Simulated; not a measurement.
# Li started on a Ga site and an O vacancy in perovskite LaGaO3, 39 atoms, charge 0, part 2 of 2

unnamed code, PAW.

### 3 HSE06 on the final geometry

in.yaml

```yaml
crystal:
  lattice:
    - [7.729308, 0.000000, 0.000000]
    - [0.000000, 7.729308, 0.000000]
    - [0.000000, 0.000000, 7.729308]
  atoms:
    - { symbol: La, position: [0.003782, 0.012319, 0.018156] }
    - { symbol: La, position: [0.992876, 0.011255, 0.500808] }
    - { symbol: La, position: [0.022003, 0.486334, 0.997016] }
    - { symbol: La, position: [0.026761, 0.488978, 0.484318] }
    - { symbol: La, position: [0.474680, 0.005531, 0.016325] }
    - { symbol: La, position: [0.479320, 0.009028, 0.511443] }
    - { symbol: La, position: [0.496763, 0.480778, 0.994350] }
    - { symbol: La, position: [0.499974, 0.485768, 0.476330] }
    - { symbol: Li, position: [0.251381, 0.246958, 0.252443] }
    - { symbol: Ga, position: [0.248490, 0.248134, 0.748285] }
    - { symbol: Ga, position: [0.251732, 0.749249, 0.248653] }
    - { symbol: Ga, position: [0.249478, 0.747342, 0.754334] }
    - { symbol: Ga, position: [0.751870, 0.248601, 0.244862] }
    - { symbol: Ga, position: [0.749859, 0.246977, 0.750950] }
    - { symbol: Ga, position: [0.749021, 0.752984, 0.266587] }
    - { symbol: Ga, position: [0.746444, 0.750186, 0.732775] }
    - { symbol: O, position: [0.221713, 0.228200, 0.992600] }
    - { symbol: O, position: [0.278350, 0.280896, 0.506923] }
    - { symbol: O, position: [0.225952, 0.789839, 0.999157] }
    - { symbol: O, position: [0.273604, 0.706997, 0.504980] }
    - { symbol: O, position: [0.785458, 0.284936, 0.995723] }
    - { symbol: O, position: [0.717295, 0.216931, 0.500109] }
    - { symbol: O, position: [0.719983, 0.800003, 0.499312] }
    - { symbol: O, position: [0.992469, 0.218696, 0.277936] }
    - { symbol: O, position: [0.996798, 0.281580, 0.713068] }
    - { symbol: O, position: [0.995078, 0.790027, 0.262637] }
    - { symbol: O, position: [0.988465, 0.696617, 0.748530] }
    - { symbol: O, position: [0.511000, 0.277625, 0.226676] }
    - { symbol: O, position: [0.501202, 0.209003, 0.779604] }
    - { symbol: O, position: [0.511938, 0.705240, 0.210549] }
    - { symbol: O, position: [0.509623, 0.786306, 0.797162] }
    - { symbol: O, position: [0.284048, 0.989920, 0.282500] }
    - { symbol: O, position: [0.219831, 0.993147, 0.709283] }
    - { symbol: O, position: [0.222840, 0.506538, 0.224262] }
    - { symbol: O, position: [0.276518, 0.501243, 0.787862] }
    - { symbol: O, position: [0.725265, 0.986729, 0.189815] }
    - { symbol: O, position: [0.799562, 0.992310, 0.786130] }
    - { symbol: O, position: [0.794501, 0.510003, 0.265118] }
    - { symbol: O, position: [0.696787, 0.502662, 0.730234] }
  symmetry: { detect: false }
kpoints:
  mp_grid: { grid: [1, 1, 1], shift: [0.25, 0.25, 0.25] }
hamiltonian:
  xc: hse06
scf:
  occupations: { method: fermi_dirac, width: 0.01 }
output:
  forces: true
  eigenvalues: true
  populations: true
  eigenstates: { kpoints: [[0.25, 0.25, 0.25]], e_range: [-6.0, 6.0], localisation: true }
```

The run is started by

```sh
$ dft run in.yaml --threads 8 --pin off --max-ram 13300MiB --runs-dir r --events-out ev --progress --plain
```

Output:

```text
La: projections on atomic orbitals take those of the free atom [Kr 4d10] 4f0 5s2 5p6 5d1 6s2, of charge +0.00 (hamiltonian.pseudopotentials.projection_atoms); the dataset's partial waves leave at most 1.9e-5 of an orbital's norm unspanned inside its sphere
Pseudopotentials: kind: paw
Functional definition: HSE06
  parameter a = 0.25
  parameter omega = 0.11/bohr
  exchange = pbe_x - a*pbe_x_sr(omega) + a*exact_x_sr(omega)
  correlation = pbe_c
Crystal: 39 atoms, lattice volume = 461.766 Å³
Basis set: ecut = 420 eV, 9045 PW (Γ), exchange–correlation on 108×108×108 points (8 copies of the dense FFT grid, shifted against one another)
Bands: 199, of which v1, the nominal top of the filled ones, is band 160 counted from 1 (159 counted from 0)
Symmetry: 1 space group operations
k-points: 1
Non-local potential: La, projectors of the file, l = 0: 3, l = 1: 2, l = 2: 2, l = 3: 3
Non-local potential: Li, projectors of the file, l = 0: 3, l = 1: 2, l = 2: 1
Non-local potential: Ga, projectors of the file, l = 0: 2, l = 1: 2, l = 2: 3, l = 3: 1
Non-local potential: O, projectors of the file, l = 0: 2, l = 1: 2, l = 2: 1
PAW form: soft (Blöchl's): semilocal exchange-correlation on the pseudo side does not see the compensation charge
PAW frozen core: La, regenerated for the run's functional, and the local potential with it (the file was generated under x = pbe(κ = 0.804, μ = 0.2195149727645171), c = pbe(β = 0.06672455060314922))
PAW frozen core: Ga, regenerated for the run's functional, and the local potential with it (the file was generated under x = pbe(κ = 0.804, μ = 0.2195149727645171), c = pbe(β = 0.06672455060314922))
PAW frozen core: O, regenerated for the run's functional, and the local potential with it (the file was generated under x = pbe(κ = 0.804, μ = 0.2195149727645171), c = pbe(β = 0.06672455060314922))
PAW one-centre angular grid: La, 590 points (default); XC on 64 Gauss nodes
PAW one-centre angular grid: Li, 110 points (default); XC on 96 Gauss nodes
PAW one-centre angular grid: Ga, 590 points (default); XC on 64 Gauss nodes
PAW one-centre angular grid: O, 110 points (default); XC on 96 Gauss nodes
Initial density: superposition of atomic densities (neutral atoms: chi_scale 0, normalization atom), corrected by the library's trained network
Initial wavefunctions: pseudopotential atomic-orbital guess
Functional: x = pbe(κ = 0.804, μ = 0.2195149727645171), c = pbe(β = 0.06672455060314922), warm-up for x = pbe(κ = 0.804, μ = 0.2195149727645171) + 0.25 (exact − pbe) at short range (hse, ω = 0.20786987370883472 Å⁻¹), c = pbe(β = 0.06672455060314922); HSE06 as pw.x's `hse` composes it (authors' and Libxc's form: `xc: wpbeh`)
SCF iter   1: F=—  HF=-89782.703590 eV  |F-HF|=—  |Δ(HF+E_count)|=         —  Δρ=3.51e-3  dr2=5.43e-2  ethr=1.77e-3  ⟨swp⟩=5.0  Hψ=902  notcnv=0
preconditioner: auto → none  [insulator: Δε(μ)=3.256 eV  Ē_g=14.539 eV  σ=0.010 eV  W_gap=1.00  n_scr=122 (ndim 8)  ℏωp=30.8 eV  f_vac=0.001  D(μ)=0.00/eV (n_scr^D=0)]
SCF iter   2: F=—  HF=-89782.729025 eV  |F-HF|=—  |Δ(HF+E_count)|=   2.54e-2  Δρ=2.56e-3  dr2=2.68e-2  ethr=1.70e-5  ⟨swp⟩=5.0  Hψ=720  notcnv=0  defer=39
SCF iter   3: F=—  HF=-89782.727558 eV  |F-HF|=—  |Δ(HF+E_count)|=   1.47e-3  Δρ=1.35e-3  dr2=6.77e-3  ethr=8.36e-6  ⟨swp⟩=5.0  Hψ=634  notcnv=0  defer=39
SCF iter   4: F=—  HF=-89782.728703 eV  |F-HF|=—  |Δ(HF+E_count)|=   1.14e-3  Δρ=5.81e-4  dr2=1.58e-3  ethr=2.12e-6  ⟨swp⟩=4.0  Hψ=540  notcnv=0  defer=39
iter 5 solved again at ethr=4.33e-8 eV; its pass at ethr=4.94e-7 eV (dr2=1.39e-4 eV) is discarded
SCF iter   5: F=-89782.729131 eV  HF=-89782.729110 eV  |F-HF|=2.10e-5  |Δ(HF+E_count)|=   4.08e-4  Δρ=1.86e-4  dr2=1.41e-4  ethr=4.33e-8  ⟨swp⟩=2.0  Hψ=977  notcnv=0
SCF 1 stopped early in 5 iterations: F = -89782.729131 eV  dr2 = 1.41e-4
Initial density: handed on by an earlier stage of this run
Initial wavefunctions: those handed on with the density
Functional: x = pbe(κ = 0.804, μ = 0.2195149727645171) + 0.25 (exact − pbe) at short range (hse, ω = 0.20786987370883472 Å⁻¹), c = pbe(β = 0.06672455060314922); HSE06 as pw.x's `hse` composes it (authors' and Libxc's form: `xc: wpbeh`)
Exchange kernel: α = 0.2500, screened, ω = 0.2079 Å⁻¹, Wigner–Seitz truncation, v(0) = 756.4176 eV·Å³, q-mesh 1×1×1, nearest image of the exchange supercell L = 7.73 Å, pair-density grid 40×40×40, without the augmentation charges, whose exchange is taken in its separable form (sized by the pseudopotential files, 54×54×54 at the most)
Frozen-core exchange: fock
SCF iter   1: F=—  HF=-89820.494985 eV  |F-HF|=—  |Δ(HF+E_count)|=         —  Δρ=1.39e-2  dr2=9.94e-1  ethr=4.41e-7  ⟨swp⟩=20.0  Hψ=1567  notcnv=0
preconditioner: auto → none  [insulator: Δε(μ)=4.856 eV  Ē_g=17.690 eV  σ=0.010 eV  W_gap=1.00  n_scr=122 (ndim 8)  ℏωp=30.0 eV  f_vac=0.006  D(μ)=0.00/eV (n_scr^D=0)]
SCF iter   2: F=—  HF=-89820.133530 eV  |F-HF|=—  |Δ(HF+E_count)|=   3.61e-1  Δρ=7.83e-3  dr2=1.47e-1  ethr=4.41e-7  ⟨swp⟩=8.0  Hψ=1167  notcnv=0  defer=38
SCF iter   3: F=—  HF=-89820.320338 eV  |F-HF|=—  |Δ(HF+E_count)|=   1.87e-1  Δρ=3.89e-3  dr2=5.08e-2  ethr=4.41e-7  ⟨swp⟩=6.0  Hψ=967  notcnv=0  defer=38
SCF iter   4: F=—  HF=-89820.306410 eV  |F-HF|=—  |Δ(HF+E_count)|=   1.39e-2  Δρ=1.54e-3  dr2=5.78e-3  ethr=4.41e-7  ⟨swp⟩=9.0  Hψ=899  notcnv=0  defer=12
SCF iter   5: F=—  HF=-89820.306446 eV  |F-HF|=—  |Δ(HF+E_count)|=   3.60e-5  Δρ=6.13e-4  dr2=4.44e-3  ethr=4.41e-7  ⟨swp⟩=4.0  Hψ=666  notcnv=0
SCF iter   6: F=—  HF=-89820.320334 eV  |F-HF|=—  |Δ(HF+E_count)|=   1.39e-2  Δρ=1.21e-3  dr2=6.26e-3  ethr=4.41e-7  ⟨swp⟩=6.0  Hψ=829  notcnv=0
SCF iter   7: F=—  HF=-89820.318541 eV  |F-HF|=—  |Δ(HF+E_count)|=   1.79e-3  Δρ=1.74e-4  dr2=1.97e-4  ethr=4.41e-7  ⟨swp⟩=4.0  Hψ=654  notcnv=0
SCF iter   8: F=-89820.318471 eV  HF=-89820.318486 eV  |F-HF|=1.45e-5  |Δ(HF+E_count)|=   5.50e-5  Δρ=6.23e-5  dr2=4.27e-5  ethr=5.40e-8  ⟨swp⟩=4.0  Hψ=556  notcnv=0
SCF 2 stopped early in 8 iterations: F = -89820.318471 eV  dr2 = 4.27e-5
  Residual-converged pass: ⟨swp⟩=4.0  Hψ=650  notcnv=0  max |occ|·‖R‖ = 3.7e-6 eV (tolerance 6.7e-6 eV)  dr2=4.32e-5  dr2_onsite=3.32e-6  max |Δocc| = 0.0e0
[... from here the SCF cycle lines were not kept, up to the last twenty ...]
hybrid outer 1: dexx = +2.486e-1 eV, tail = 1.05e-3 eV
SCF iter   1: F=—  HF=-89820.306424 eV  |F-HF|=—  |Δ(HF+E_count)|=         —  Δρ=1.31e-4  dr2=1.12e-4  ethr=1.64e-6  ⟨swp⟩=9.0  Hψ=644  notcnv=0
preconditioner: auto → none  [insulator: Δε(μ)=4.640 eV  Ē_g=17.051 eV  σ=0.010 eV  W_gap=1.00  n_scr=122 (ndim 8)  ℏωp=30.0 eV  f_vac=0.007  D(μ)=0.00/eV (n_scr^D=0)]
SCF iter   2: F=—  HF=-89820.306407 eV  |F-HF|=—  |Δ(HF+E_count)|=   1.65e-5  Δρ=2.33e-5  dr2=2.99e-6  ethr=3.25e-8  ⟨swp⟩=4.0  Hψ=544  notcnv=0
SCF iter   3: F=—  HF=-89820.306423 eV  |F-HF|=—  |Δ(HF+E_count)|=   1.61e-5  Δρ=1.66e-5  dr2=8.04e-7  ethr=3.73e-10  ⟨swp⟩=6.0  Hψ=873  notcnv=0  defer=35
SCF iter   4: F=—  HF=-89820.306423 eV  |F-HF|=—  |Δ(HF+E_count)|=   1.39e-7  Δρ=6.45e-6  dr2=1.02e-7  ethr=2.35e-10  ⟨swp⟩=8.0  Hψ=614  notcnv=0
SCF iter   5: F=—  HF=-89820.306423 eV  |F-HF|=—  |Δ(HF+E_count)|=   2.98e-7  Δρ=4.27e-6  dr2=8.12e-8  ethr=2.43e-11  ⟨swp⟩=8.0  Hψ=800  notcnv=0
SCF iter   6: F=-89820.306423 eV  HF=-89820.306423 eV  |F-HF|=1.38e-8  |Δ(HF+E_count)|=   1.62e-8  Δρ=1.73e-6  dr2=1.53e-8  ethr=2.43e-11  ⟨swp⟩=4.0  Hψ=492  notcnv=0
SCF 3 converged in 6 iterations: F = -89820.306423 eV  dr2 = 1.53e-8
  Residual-converged pass: ⟨swp⟩=3.0  Hψ=502  notcnv=0  max |occ|·‖R‖ = 1.2e-6 eV (tolerance 2.0e-6 eV)  dr2=1.61e-8  dr2_onsite=7.90e-10  max |Δocc| = 0.0e0
hybrid outer 2: dexx = +1.555e-5 eV, tail = 2.70e-7 eV, Δε = 8.34e-3 eV (about 2.04e-4 eV left of the loop's levels), ΔF = 1.54e-2 eV/Å (tail 3.11e-3)
SCF iter   1: F=—  HF=-89820.306421 eV  |F-HF|=—  |Δ(HF+E_count)|=         —  Δρ=2.55e-6  dr2=3.33e-8  ethr=4.22e-10  ⟨swp⟩=12.0  Hψ=766  notcnv=0
preconditioner: auto → none  [insulator: Δε(μ)=4.643 eV  Ē_g=17.046 eV  σ=0.010 eV  W_gap=1.00  n_scr=122 (ndim 8)  ℏωp=30.0 eV  f_vac=0.007  D(μ)=0.00/eV (n_scr^D=0)]
SCF iter   2: F=-89820.306421 eV  HF=-89820.306421 eV  |F-HF|=5.11e-9  |Δ(HF+E_count)|=   8.11e-9  Δρ=1.05e-6  dr2=6.91e-9  ethr=9.98e-12  ⟨swp⟩=4.0  Hψ=489  notcnv=0
SCF 4 converged in 2 iterations: F = -89820.306421 eV  dr2 = 6.91e-9
  Residual-converged pass: ⟨swp⟩=3.0  Hψ=376  notcnv=0  max |occ|·‖R‖ = 2.4e-6 eV (tolerance 2.5e-6 eV)  dr2=7.20e-9  dr2_onsite=2.87e-10  max |Δocc| = 0.0e0
hybrid outer 3: dexx = +8.859e-9 eV, tail = 1.45e-8 eV, Δε = 8.26e-5 eV (about 2.40e-5 eV left of the loop's levels), ΔF = 9.67e-5 eV/Å (tail 3.56e-4)
NSCF: frozen V_eff on 1 k-points
hybrid SCF converged: 3 outer / 16 inner (+5 warm-up), last move |dexx| = 8.86e-9 eV, tail = 1.45e-8 eV
Stability not checked: this state was not tested for a lower state beside it, because the functional holds exact exchange (a hybrid, or Hartree-Fock), whose exchange loop this test does not read (fock_operator; see scf.lower_state_search)
Free energy (F): -89820.306421 eV
Harris-Foulkes:  -89820.306421 eV  (|F-HF|=5.11e-9)
Internal energy: -89820.306421 eV  (E = F + TS)
E sigma→0 (E₀):  -89820.306421 eV
Fermi energy:    12.293747 eV
--- Per-component energies (eV) ---
  E_band       = -252.399882
  E_kinetic    = 6472.706924
  E_local      = -22334.882734  (includes V_loc(G=0)·N_el)
  E_nonlocal   = 4847.934952
  E_hartree    = 9799.655426
  E_xc         = -2674.555595
  E_vxc        = -3028.598535  (∫ρ·V_xc dr)
  E_exx        = -980.569256  (= α·E_x^exact, valence–valence)
  E_paw        = -60703.017561  (= ΣΔE_a)
  E_vpaw       = -3847.789472  (= ΣTr[D̂ρ^β])
  E_aug_tail   = 0.055269  (compensation charges beyond the density's cutoff)
  E_ewald      = -24246.445895
  E_core_change = -1.187953  (= ΣΔE_core)
  E_smearing   = -0.000000  (= −TS)
  E_closure    = 0.000003  (closes the sum)
  Σ components = -89820.306421   (vs F -89820.306421, Δ=-1.46e-11)
--- Forces (eV/Å), atoms counted from 1 ---
  atom   1  La     0.06946838     0.07563296     0.03405061
  atom   2  La     0.05961392     0.05768895    -0.02761798
  atom   3  La     0.09986681    -0.09380532     0.03219664
  atom   4  La     0.06802681    -0.07326958    -0.04925734
  atom   5  La    -0.06096713     0.06643052     0.04417651
  atom   6  La    -0.06950748     0.06161847    -0.04089575
  atom   7  La    -0.06893931    -0.07176259     0.02878991
  atom   8  La    -0.06892980    -0.06706369    -0.02783443
  atom   9  Li     0.00645186    -0.00025540     0.01180520
  atom  10  Ga    -0.00091903     0.01967482    -0.00464910
  atom  11  Ga    -0.03195532    -0.00459788    -0.02352116
  atom  12  Ga     0.00052658    -0.01657280     0.03345532
  atom  13  Ga     0.00823001     0.00277559    -0.02134654
  atom  14  Ga     0.00079883     0.01530867     0.01305274
  atom  15  Ga    -0.01392341     0.06112019     0.16810315
  atom  16  Ga    -0.04220559     0.04421056    -0.18178532
  atom  17  O     -0.01157877    -0.02916719    -0.21149549
  atom  18  O      0.00288718     0.00378839     0.20192085
  atom  19  O      0.00629011    -0.05859360    -0.02266948
  atom  20  O     -0.00440008     0.07935289     0.03546363
  atom  21  O     -0.06262339    -0.02257860    -0.02839627
  atom  22  O      0.06326414     0.00747281     0.02561607
  atom  23  O      0.05771969    -0.13207120    -0.01021509
  atom  24  O     -0.22634552    -0.02497111     0.00359049
  atom  25  O     -0.01971501    -0.01498074     0.03999644
  atom  26  O     -0.10993905    -0.08518430    -0.03213388
  atom  27  O     -0.11896118     0.09797059     0.02630374
  atom  28  O      0.23514835     0.01345409    -0.01634607
  atom  29  O      0.02369617     0.02390863    -0.02686712
  atom  30  O      0.13990144     0.09931151     0.03566477
  atom  31  O      0.10252389    -0.06189249    -0.06188112
  atom  32  O      0.02525706    -0.22842570    -0.01685589
  atom  33  O      0.01958828    -0.02591582     0.04816247
  atom  34  O     -0.03225546     0.23914664    -0.00321473
  atom  35  O     -0.01386830     0.02172172    -0.02185942
  atom  36  O      0.04353434    -0.11131738     0.04209288
  atom  37  O     -0.06493395    -0.09478383    -0.02344545
  atom  38  O     -0.09315726     0.12659076    -0.01327515
  atom  39  O      0.08232670     0.10001184     0.04110517
  max |Σ_I F_I| component: 1.86e-5 eV/Å
--- Band table (eV) ---
  k-point 0: bands = ["-34.5067", "-21.9237", "-21.8691", "-21.8522", "-21.8099", "-21.7510", "-21.7090", "-21.5866", "-21.4584", "-9.8595", "-9.7100", "-9.6545", "-9.4348", "-9.3009", "-9.2247", "-9.0500", "-8.8921", "-8.8351", "-8.7942", "-8.6784", "-8.5766", "-8.5114", "-8.4432", "-8.4115", "-8.3606", "-8.3433", "-8.2938", "-8.1919", "-8.0911", "-8.0590", "-8.0354", "-7.9150", "-5.0457", "-5.0307", "-4.9747", "-4.8754", "-4.8431", "-4.8129", "-4.8060", "-4.7861", "-4.7632", "-4.7418", "-4.7239", "-4.6996", "-4.6752", "-4.6568", "-4.6350", "-4.6149", "-4.5861", "-4.5665", "-4.5467", "-4.5395", "-4.5022", "-4.4867", "-4.4767", "-4.4537", "-4.4280", "-4.4059", "-4.3805", "-4.3633", "-4.3524", "-4.3216", "-4.3089", "-4.2519", "-4.2371", "-4.1975", "-4.1835", "-4.1435", "-4.1213", "-4.1025", "-4.0749", "-4.0345", "-3.9984", "-3.9379", "-3.9250", "-3.9055", "-3.8144", "-3.7787", "-3.7554", "-3.7264", "-3.6666", "-3.6385", "-3.5788", "-3.4943", "-3.4455", "-3.3228", "-3.3009", "-3.2503", "-3.1902", "-3.0995", "-2.9290", "2.5470", "3.4088", "3.5961", "3.9380", "4.3636", "4.4303", "4.7842", "5.7153", "5.7809", "5.8769", "5.9425", "6.0534", "6.1931", "6.3566", "6.5392", "6.6116", "6.7016", "6.8565", "6.8946", "6.9316", "7.0408", "7.1487", "7.2195", "7.2740", "7.3255", "7.3741", "7.4728", "7.5740", "7.6525", "7.7656", "7.8007", "7.8966", "7.9519", "8.0012", "8.1070", "8.1523", "8.2221", "8.2947", "8.3364", "8.3741", "8.4682", "8.5225", "8.5358", "8.6235", "8.7023", "8.7569", "8.7591", "8.8446", "8.8638", "8.9064", "8.9923", "9.0552", "9.1384", "9.1671", "9.2312", "9.2521", "9.3114", "9.3309", "9.3575", "9.4784", "9.4975", "9.5377", "9.5714", "9.6792", "9.7596", "9.8110", "9.8641", "9.9458", "9.9717", "14.6151", "16.3340", "16.7011", "16.7437", "16.9640", "17.1477", "17.2361", "17.3337", "17.3715", "17.4355", "17.4449", "17.4769", "17.5448", "17.5983", "17.6357", "17.6750", "17.7061", "17.7485", "17.7817", "17.7893", "17.8331", "17.8445", "17.8571", "17.8775", "17.9050", "17.9210", "17.9359", "17.9512", "17.9670", "17.9832", "18.0064", "18.0172", "18.0268", "18.0472", "18.0503", "18.0827", "18.0925", "18.1095", "18.1198"]
--- Löwdin populations: 39 sites ---
  site symbol       q [e]
     0     La      9.8479
     1     La      9.7870
     2     La      9.8252
     3     La      9.7951
     4     La      9.8542
     5     La      9.8058
     6     La      9.8210
     7     La      9.7929
     8     Li      2.2517
     9     Ga     12.0608
    10     Ga     12.0604
    11     Ga     12.0473
    12     Ga     12.0584
    13     Ga     12.0469
    14     Ga     12.0828
    15     Ga     12.0848
    16      O      6.6780
    17      O      6.6814
    18      O      6.6754
    19      O      6.6765
    20      O      6.6764
    21      O      6.6788
    22      O      6.6968
    23      O      6.6873
    24      O      6.6689
    25      O      6.6864
    26      O      6.7021
    27      O      6.6940
    28      O      6.6692
    29      O      6.6786
    30      O      6.6914
    31      O      6.6937
    32      O      6.6585
    33      O      6.6859
    34      O      6.6534
    35      O      6.6650
    36      O      6.6877
    37      O      6.6895
    38      O      6.6933
  spilling = 0.003467 (of n_electrons = 320.000000)
```

Wall time 1.7 min (8 threads of Intel Xeon Platinum 8259CL at 2.50GHz, shared host); peak memory 2.2 GiB.

At the single k point (¼, ¼, ¼) the filled levels end at 9.972 eV and the empty ones begin at 14.615 eV, a spacing of 4.64 eV.

Frontier states and how far they spread:

```csv
level (eV),spin,filling,atoms sharing it,main element,its share,largest atom
-0.40,both,2.00,20.2,O,0.91,O19 (0.10)
-0.29,both,2.00,20.8,O,0.92,–
-0.21,both,2.00,18.7,O,0.91,O34 (0.11)
-0.16,both,2.00,22.1,O,0.92,–
-0.11,both,2.00,21.9,O,0.92,–
-0.03,both,2.00,17.1,O,0.92,O24 (0.11)
0.00,both,2.00,18.4,O,0.92,–
4.64,both,0.00,13.5,O,0.45,Ga16 (0.15)
```

On these atoms HSE06 leaves forces up to 0.24 eV/Å (on O34), as they were relaxed at another level of theory (and may have been on other k points).

### 4 Outcome

What follows sums up all 2 parts.

| level | time | top filled to lowest empty (eV) |
| --- | --- | --- |
| PBEsol, relaxation | 54 s (8 CPU threads) | 3.17 |
| HSE06 | 1.7 min (8 CPU threads) | 4.64 |

```
     quantity                              value
   relaxation  13 recorded steps, 5.29 eV gained
largest shift                       0.52 Å (O36)
```

Relaxation gains 5.29 eV, with shifts up to 0.52 Å (O36). At the same k points, PBEsol gives a spacing 1.48 eV smaller than the 4.64 eV of HSE06. In a defect cell this spacing can involve defect levels, so it need not be the gap.
